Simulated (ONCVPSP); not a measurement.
# How the radius of the f waves shapes an ONCV potential for As

One potential is built and tested. Then the radius of the f waves is changed, to learn what it costs or gains.

Program: ONCVPSP 4.0.1. Reference atom: PBEsol, scalar-relativistic, spherical and spin-unpolarised. All values are calculated.

## 1. The atom and the settings

Typed settings, in words:

```json
{
 "element": "arsenic (As, Z = 33)",
 "type": "optimised norm-conserving Vanderbilt (ONCV)",
 "frozen core": "[Ar]",
 "valence charge": "15",
 "reference configuration": "3d10 4s2 4p2 (charge +1)",
 "partial waves": "4s: rc 1.60 bohr, ncon 4, nbas 7, qcut 4.3 1/bohr, 1 projector; 4p: rc 2.00 bohr, ncon 4, nbas 8, qcut 3.9 1/bohr, 2 projectors, debl 1.3 Ha; 3d: rc 0.90 bohr, ncon 4, nbas 9, qcut 14 1/bohr, 2 projectors, debl 0.5 Ha; f scattering state at 0.07 Ha: rc 1.62 bohr, ncon 4, nbas 8, qcut 5.7 1/bohr, 3 projectors, debl 2.7 Ha",
 "local potential": "polynomial inside 0.85 bohr (lpopt 5, dvloc0 0 Ha)",
 "core correction": "polynomial model core, fcfact 0.4"
}
```

An earlier all-electron run gives the scale for the radii.

All-electron outer shells of the reference configuration (PBEsol, scalar-relativistic, ld1.x):

```tsv
shell	level (eV)	outermost node (bohr)	outermost maximum (bohr)
3s	-199.69	0.25	0.52
3p	-143.25	0.22	0.52
3d	-50.41	–	0.47
4s	-23.38	0.73	1.59
4p	-13.36	0.78	1.90
```

## 2. The first potential

Contents of As.dat:

```
# ATOM AND REFERENCE CONFIGURATION
# atsym  z   nc   nv     iexc    psfile
  As 33.00    5    3  -116133      upf
#
#   n    l    f
    1    0    2.00
    2    0    2.00
    2    1    6.00
    3    0    2.00
    3    1    6.00
    3    2   10.00
    4    0    2.00
    4    1    2.00
#
# PSEUDOPOTENTIAL AND OPTIMIZATION
# lmax
    3
#
#   l,   rc,      ep,       ncon, nbas, qcut
    0    1.60    0.00    4    7    4.30
    1    2.00    0.00    4    8    3.90
    2    0.90    0.00    4    9   14.00
    3    1.62    0.07    4    8    5.70
#
# LOCAL POTENTIAL
# lloc, lpopt,  rc(5),   dvloc0
    4    5    0.85    0.00
#
# VANDERBILT-KLEINMAN-BYLANDER PROJECTORs
# l, nproj, debl
    0    1    1.30
    1    2    1.30
    2    2    0.50
    3    3    2.70
#
# MODEL CORE CHARGE
# icmod, fcfact, rcfact
    1    0.40    0.00
#
# LOG DERIVATIVE ANALYSIS
# epsh1, epsh2, depsh
   -3.00    5.00    0.02
#
# OUTPUT GRID
# rlmax, drl
    6.00    0.01
#
# TEST CONFIGURATIONS
# ncnf
    4
# nvcnf
#   n    l    f
    3
    3    2   10.00
    4    0    2.00
    4    1    3.00
#
    3
    3    2   10.00
    4    0    2.00
    4    1    1.00
#
    3
    3    2   10.00
    4    0    2.00
    4    1    0.00
#
    3
    3    2    9.00
    4    0    2.00
    4    1    4.00
#
```

Started as:

```bash
$ oncvpsp.x < As.dat > As.out
```

Output in As.out (without the consistency checks and plot data):

```text
ONCVPSP  (Optimized Norm-Conservinng Vanderbilt PSeudopotential)
scalar-relativistic version 4.0.1

#   n    l    f        energy (Ha)
    1    0    2.00    -4.3070007E+02
    2    0    2.00    -5.4954025E+01
    2    1    6.00    -4.8245256E+01
    3    0    2.00    -7.3385146E+00
    3    1    6.00    -5.2643729E+00
    3    2   10.00    -1.8524255E+00
    4    0    2.00    -8.5928805E-01
    4    1    2.00    -4.9084431E-01

Reference configufation results
  iterations    23
  all-electron total energy (Ha)   -2.25887006D+03

Begin loop to  construct optimized pseudo wave functions
and semi-local pseudopoentials for all angular momenta

Calculating optimized projector #   1

 for l=   0

    Fraction of norm inside rc  0.376204
    Optimizing pswf for qcut=   4.31 a_B^-1,  ecut=   9.29 Ha
    Residual kinetic energy error=  1.87D-03 Ha

    Energy error per electron        Cutoff
         Ha          eV             Ha
         0.01000     0.27211        7.01
         0.00100     0.02721       11.03
         0.00010     0.00272       36.95
         0.00001     0.00027       46.12

   Wellstate for l =  1  n =  5
     eigenvalue =   0.8092
     asymptotic potential =   1.3092
     half-point radius =  3.2053

Calculating optimized projector #   1

 for l=   1

    Fraction of norm inside rc  0.411107
    Optimizing pswf for qcut=   3.90 a_B^-1,  ecut=   7.59 Ha
    Residual kinetic energy error=  6.53D-04 Ha

    Energy error per electron        Cutoff
         Ha          eV             Ha
         0.01000     0.27211        2.46
         0.00100     0.02721        6.61
         0.00010     0.00272       31.81
         0.00001     0.00027       50.56

Calculating optimized projector #   2

 for l=   1

    Fraction of norm inside rc  0.220170
    Optimizing pswf for qcut=   3.90 a_B^-1,  ecut=   7.59 Ha
    Residual kinetic energy error=  1.98D-03 Ha

    Energy error per electron        Cutoff
         Ha          eV             Ha
         0.01000     0.27211        4.23
         0.00100     0.02721        8.49
         0.00010     0.00272       20.22
         0.00001     0.00027       47.70

WARNING wellstate: negative energy specified for n= 4 l=  2
WARNING scattering state with energy  0.25000000
WARNING will be used for the first projector

   Wellstate for l =  2  n =  4
     eigenvalue =   0.2500
     asymptotic potential =   0.7500
     half-point radius =  3.0015

Calculating optimized projector #   1

 for l=   2

    Fraction of norm inside rc  0.788328
    Optimizing pswf for qcut=  14.01 a_B^-1,  ecut=  98.19 Ha
    Residual kinetic energy error=  1.38D-03 Ha

    Energy error per electron        Cutoff
         Ha          eV             Ha
         0.01000     0.27211       85.64
         0.00100     0.02721      104.30
         0.00010     0.00272      364.19
         0.00001     0.00027      478.67

Calculating optimized projector #   2

 for l=   2

    Fraction of norm inside rc  0.040025
    Optimizing pswf for qcut=  14.01 a_B^-1,  ecut=  98.19 Ha
    Residual kinetic energy error=  2.46D-04 Ha

    Energy error per electron        Cutoff
         Ha          eV             Ha
         0.01000     0.27211       72.45
         0.00100     0.02721       89.55
         0.00010     0.00272      109.16
         0.00001     0.00027      224.00

   Wellstate for l =  3  n =  4
     eigenvalue =   0.0700
     asymptotic potential =   0.5700
     half-point radius = 12.2674

   Wellstate for l =  3  n =  5
     eigenvalue =   2.7700
     asymptotic potential =   3.2700
     half-point radius =  2.9147

   Wellstate for l =  3  n =  6
     eigenvalue =   5.4700
     asymptotic potential =   5.9700
     half-point radius =  2.8019

Calculating optimized projector #   1

 for l=   3

    Fraction of norm inside rc  0.000877
    Optimizing pswf for qcut=   5.71 a_B^-1,  ecut=  16.28 Ha
    Residual kinetic energy error=  5.00D-06 Ha

    Energy error per electron        Cutoff
         Ha          eV             Ha
         0.01000     0.27211        1.00
         0.00100     0.02721        2.82
         0.00010     0.00272        7.51
         0.00001     0.00027       14.21

Calculating optimized projector #   2

 for l=   3

    Fraction of norm inside rc  0.232803
    Optimizing pswf for qcut=   5.71 a_B^-1,  ecut=  16.28 Ha
    Residual kinetic energy error=  1.86D-02 Ha

    Energy error per electron        Cutoff
         Ha          eV             Ha
         0.01000     0.27211       18.25
         0.00100     0.02721       27.09
         0.00010     0.00272       66.41
         0.00001     0.00027      106.10

Calculating optimized projector #   3

 for l=   3

    Fraction of norm inside rc  0.153213
    Optimizing pswf for qcut=   5.71 a_B^-1,  ecut=  16.28 Ha
    Residual kinetic energy error=  1.12D-01 Ha

    Energy error per electron        Cutoff
         Ha          eV             Ha
         0.01000     0.27211       25.06
         0.00100     0.02721       44.89
         0.00010     0.00272      145.88
         0.00001     0.00027      165.74

Construct Vanderbilt / Kleinmman-Bylander projectors

B matrix Hermiticity error, ll=   1
   1   2    8.5184E-05

  Orthonormal projector coefficients  7.1632E+00  7.0467E-01

B matrix Hermiticity error, ll=   2
   1   2    2.9701E-04

  Orthonormal projector coefficients -1.9492E+01 -6.9513E+00

B matrix Hermiticity error, ll=   3
   1   2    6.5652E-06
   1   3   -1.0847E-05
   2   3    1.6088E-04

  Orthonormal projector coefficients  1.5832E+01 -6.7801E+00 -3.6501E+00

Model core correction analysis
  based on d2Exc/dn_idn_j

d2excae - all-electron derivatives

   -3.588758D-02   -6.306004D-03   -3.490592D-03
   -6.437534D-03   -2.524111D-02   -1.637003D-02
   -3.650427D-03   -1.745069D-02   -1.180176D-02

d2excps - pseudofunction derivatives with no core correction

   -5.726894D-02   -6.801558D-03   -3.760410D-03
   -6.933114D-03   -2.640260D-02   -1.674070D-02
   -3.920410D-03   -1.782287D-02   -1.179481D-02

rms 2nd derivative error    7.144727E-03

Polynomial model core charge

d2excps - pseudofunction derivatives with core correction

   -4.339858D-02   -5.867589D-03   -3.244743D-03
   -5.999062D-03   -2.547495D-02   -1.632508D-02
   -3.404519D-03   -1.740571D-02   -1.162876D-02

rms 2nd derivative error    2.516811E-03

Pseudoatom total energy -109.447039

Diagnostic tests using Vanderbilt-Kleinman-Bylander pseudopotentials
  1 or more projectors used as specified by nproj input data

   l    rcore       rmatch      e in        delta e   norm test  slope test

   0   1.6030637   1.6517362  -0.8592881  -0.0000040   1.0000002   1.0000593

   1   2.0002122   2.0609429  -0.4908443  -0.0000009   1.0000285   1.0000483
   1   2.0002122   2.0609429   0.8091557   0.0000001   1.0001791   1.0001791

   2   0.9027025   0.9301105  -1.8524255  -0.0000354   1.0002483   1.0002831
   2   0.9027025   0.9301105   0.2500000  -0.0000095   1.0004726   1.0004726

   3   1.6223582   1.6716165   0.0700000   0.0000264   1.0000565   1.0000565
   3   1.6223582   1.6716165   2.7700000   0.0000500   1.0001363   1.0001363
   3   1.6223582   1.6716165   5.4700000   0.0000139   1.0002370   1.0002370

 Testing for bound ghosts
   n   l    E NL Schr. Eq   E Basis Diag.   E Cutoff

       0                       -7.024049     48.62  WARNING - GHOST(-)
   1   0       -0.859292       -0.855645     48.62

   2   1       -0.490845       -0.487976     75.29

   3   2       -1.852461       -1.849686    544.25

   4   3       -0.033221        0.448049    185.81

 Testing for highly-localized positive-energy ghosts
       l    <radius>/rc     E Basis Diag.   E Cutoff

       1        0.481314        3.082632     75.29  WARNING - GHOST(+)

Test configuration 0

   n   l     f        eae           eps        diff
   1   0  2.0000 -430.70007122
   2   0  2.0000  -54.95402540
   2   1  6.0000  -48.24525576
   3   0  2.0000   -7.33851464
   3   1  6.0000   -5.26437289
   3   2 10.0000   -1.85242548   -1.85246086   -3.54D-05
   4   0  2.0000   -0.85928805   -0.85929205   -4.00D-06
   4   1  2.0000   -0.49084431   -0.49084525   -9.42D-07

    Total energies and differences
      AE_ref= -2.25887006D+03  AE_tst= -2.25887006D+03  dif=  0.00D+00
      PS_ref= -1.09447039D+02  PS_tst= -1.09447039D+02  dif= -5.68D-14
      PSP excitation error=  5.68D-14

Test configuration 1

   n   l     f        eae           eps        diff
   1   0  2.0000 -430.33645609
   2   0  2.0000  -54.59333899
   2   1  6.0000  -47.88418540
   3   0  2.0000   -6.97891045
   3   1  6.0000   -4.90480894
   3   2 10.0000   -1.49359592   -1.49514963   -1.55D-03
   4   0  2.0000   -0.53298506   -0.53299433   -9.28D-06
   4   1  3.0000   -0.19096982   -0.19095957    1.02D-05

    Total energies and differences
      AE_ref= -2.25887006D+03  AE_tst= -2.25920662D+03  dif= -3.37D-01
      PS_ref= -1.09447039D+02  PS_tst= -1.09783637D+02  dif= -3.37D-01
      PSP excitation error=  3.79D-05

Test configuration 2

   n   l     f        eae           eps        diff
   1   0  2.0000 -431.13499770
   2   0  2.0000  -55.38271398
   2   1  6.0000  -48.67472718
   3   0  2.0000   -7.76472608
   3   1  6.0000   -5.69044012
   3   2 10.0000   -2.27687320   -2.27417791    2.70D-03
   4   0  2.0000   -1.23077025   -1.23091078   -1.41D-04
   4   1  1.0000   -0.83408751   -0.83423983   -1.52D-04

    Total energies and differences
      AE_ref= -2.25887006D+03  AE_tst= -2.25821072D+03  dif=  6.59D-01
      PS_ref= -1.09447039D+02  PS_tst= -1.08787541D+02  dif=  6.59D-01
      PSP excitation error= -1.55D-04

Test configuration 3

   n   l     f        eae           eps        diff
   1   0  2.0000 -431.62955638
   2   0  2.0000  -55.86714637
   2   1  6.0000  -49.16040720
   3   0  2.0000   -8.24496908
   3   1  6.0000   -6.17039399
   3   2 10.0000   -2.75414620   -2.74762900    6.52D-03
   4   0  2.0000   -1.63395919   -1.63459879   -6.40D-04

    Total energies and differences
      AE_ref= -2.25887006D+03  AE_tst= -2.25719190D+03  dif=  1.68D+00
      PS_ref= -1.09447039D+02  PS_tst= -1.07768213D+02  dif=  1.68D+00
      PSP excitation error= -6.62D-04

Test configuration 4

   n   l     f        eae           eps        diff
   1   0  2.0000 -430.80860478
   2   0  2.0000  -55.11584527
   2   1  6.0000  -48.40251638
   3   0  2.0000   -7.39720024
   3   1  6.0000   -5.31435743
   3   2  9.0000   -1.88598438   -1.91982815   -3.38D-02
   4   0  2.0000   -0.61574159   -0.61260636    3.14D-03
   4   1  4.0000   -0.23746605   -0.23635546    1.11D-03

    Total energies and differences
      AE_ref= -2.25887006D+03  AE_tst= -2.25773315D+03  dif=  1.14D+00
      PS_ref= -1.09447039D+02  PS_tst= -1.08292065D+02  dif=  1.15D+00
      PSP excitation error= -1.81D-02
```

Wall time 9.9 s (1 thread, shared host).

The projector energies used in the d channel were -1.852, 0.250 Ha; the program set a typed value aside.

Partial waves on a coarse radial grid (AE all-electron, PS pseudo):

| r (bohr) | 3d AE | 3d PS |
| --- | --- | --- |
| 0.100 | 0.1907 | 0.0435 |
| 0.200 | 0.6388 | 0.2879 |
| 0.300 | 0.9949 | 0.7248 |
| 0.400 | 1.1699 | 1.1468 |
| 0.500 | 1.2005 | 1.3441 |
| 0.600 | 1.1445 | 1.2932 |
| 0.700 | 1.0458 | 1.1103 |
| 0.800 | 0.9313 | 0.9379 |
| 0.900 | 0.8155 | 0.8153 |
| 1.000 | 0.7062 | 0.7060 |
| 1.100 | 0.6067 | 0.6066 |
| 1.200 | 0.5184 | 0.5183 |
| 1.300 | 0.4412 | 0.4411 |
| 1.400 | 0.3745 | 0.3744 |
| 1.500 | 0.3171 | 0.3170 |
| 1.600 | 0.2681 | 0.2680 |
| 1.700 | 0.2262 | 0.2262 |
| 1.800 | 0.1907 | 0.1906 |
| 1.900 | 0.1605 | 0.1605 |
| 2.000 | 0.1350 | 0.1349 |
| 2.100 | 0.1134 | 0.1134 |
| 2.200 | 0.0952 | 0.0951 |
| 2.300 | 0.0798 | 0.0798 |
| 2.400 | 0.0669 | 0.0669 |
| 2.500 | 0.0560 | 0.0560 |
| 2.600 | 0.0469 | 0.0469 |

Densities times 4π (e/bohr³); a dash where the program caps the true core:

| r (bohr) | pseudo valence | true core | model core |
| --- | --- | --- | --- |
| 0.100 | 1.91 | – | 43.73 |
| 0.300 | 58.45 | 162.8 | 41.02 |
| 0.500 | 72.52 | 63.76 | 31.09 |
| 0.700 | 25.63 | 22.7 | 16.85 |
| 0.900 | 8.924 | 6.105 | 5.938 |
| 1.100 | 3.973 | 1.497 | 1.497 |
| 1.300 | 2.165 | 0.3569 | 0.3569 |
| 1.500 | 1.396 | 0.08486 | 0.08486 |
| 1.700 | 0.9717 | 0.02028 | 0.02028 |
| 1.900 | 0.6841 | 0.004884 | 0.004884 |
| 2.100 | 0.4781 | 0.001185 | 0.001185 |
| 2.300 | 0.3309 | 0.0002902 | 0.0002902 |
| 2.500 | 0.2267 | 7.153e-05 | 7.153e-05 |

## 3. The configuration tests of the same run

Excitation and ionisation energies from 3d10 4s2 4p2, with the error of the potential.

| valence configuration | charge | ΔE all-electron (eV) | error AE − PS (meV) |
| --- | --- | --- | --- |
| 3d10 4s2 4p3 | 0 | -9.158 | +1.0 |
| 3d10 4s2 4p1 | +2 | 17.942 | -4.2 |
| 3d10 4s2 4p0 | +3 | 45.665 | -18 |
| 3d9 4s2 4p4 | 0 | 30.936 | -493 |

## 4. Logarithmic derivatives

Taken from the files of the generation run. The phase is arctan(r·R′/R) of the radial function R, unwrapped, with energies in Ha. A pole is an energy at which the radial function vanishes at the test radius. The pseudo phase is shifted by a multiple of π to meet the all-electron one at the reference energy. Levels narrower than the energy grid can be missing from the poles. The last column is the largest difference on the grid between −0.5 and +0.5 Ha.

| channel | radius (bohr) | reference (Ha) | poles AE | poles PS | window around the reference with phases within 0.05 rad (Ha) | largest difference near zero (rad) |
| --- | --- | --- | --- | --- | --- | --- |
| s | 1.62 | -0.86 | 2.10 | 1.81 | below 2.6 | 0.006 |
| p | 2.02 | -0.49 | 1.06 | 1.06, 3.16 | below 2.6 | 0.000 |
| d | 0.91 | -1.85 | 0.14 | 0.14 | the whole range | 0.000 |
| f | 1.64 | 0.07 | 4.80 | 4.80 | the whole range | 0.000 |

Phases (rad) along the scan:

| E (Ha) | s AE | s PS | d AE | d PS |
| --- | --- | --- | --- | --- |
| -2.98 | 1.023 | 1.014 | -0.510 | -0.510 |
| -2.54 | 0.881 | 0.871 | -0.826 | -0.826 |
| -2.10 | 0.635 | 0.623 | -1.058 | -1.058 |
| -1.66 | 0.189 | 0.179 | -1.224 | -1.224 |
| -1.22 | -0.422 | -0.425 | -1.343 | -1.343 |
| -0.78 | -0.886 | -0.886 | -1.434 | -1.434 |
| -0.34 | -1.146 | -1.148 | -1.506 | -1.506 |
| 0.10 | -1.295 | -1.300 | -1.566 | -1.566 |
| 0.54 | -1.390 | -1.399 | -1.617 | -1.617 |
| 0.98 | -1.457 | -1.470 | -1.664 | -1.664 |
| 1.42 | -1.509 | -1.526 | -1.707 | -1.707 |
| 1.86 | -1.551 | -1.576 | -1.749 | -1.749 |
| 2.30 | -1.587 | -1.625 | -1.792 | -1.792 |
| 2.74 | -1.622 | -1.678 | -1.836 | -1.835 |
| 3.18 | -1.657 | -1.747 | -1.883 | -1.883 |
| 3.62 | -1.693 | -1.852 | -1.935 | -1.934 |
| 4.06 | -1.736 | -2.065 | -1.994 | -1.993 |
| 4.50 | -1.789 | -2.704 | -2.064 | -2.062 |
| 4.94 | -1.862 | -3.857 | -2.148 | -2.145 |

## 5. Convergence and ghost test

Read off the output, the cutoffs (Ha) at which the residual kinetic energy of the hardest occupied pseudo-wave falls to 1 and 0.1 mHa per electron: 104 Ha and 364 Ha.

The program's own ghost test: GHOST(-) flagged for s at -191.1 eV; GHOST(+) flagged for p at 83.9 eV.

Cutoff (Ha) at which the first wave of each channel reaches a given error (Ha per electron):

| error | s | p | d | f |
| --- | --- | --- | --- | --- |
| 1.0e-02 | 7.0 | 2.5 | 85.6 | 1.0 |
| 3.2e-03 | 8.6 | 3.1 | 92.6 | 1.7 |
| 1.0e-03 | 11.0 | 6.6 | 104.3 | 2.8 |
| 3.2e-04 | 20.7 | 13.0 | 253.7 | 4.7 |
| 1.0e-04 | 37.0 | 31.8 | 364.2 | 7.5 |
| 3.2e-05 | 42.3 | 46.3 | 394.1 | 10.9 |
| 1.0e-05 | 46.1 | 50.6 | 478.7 | 14.2 |

(Continued in part 2 of 3.)
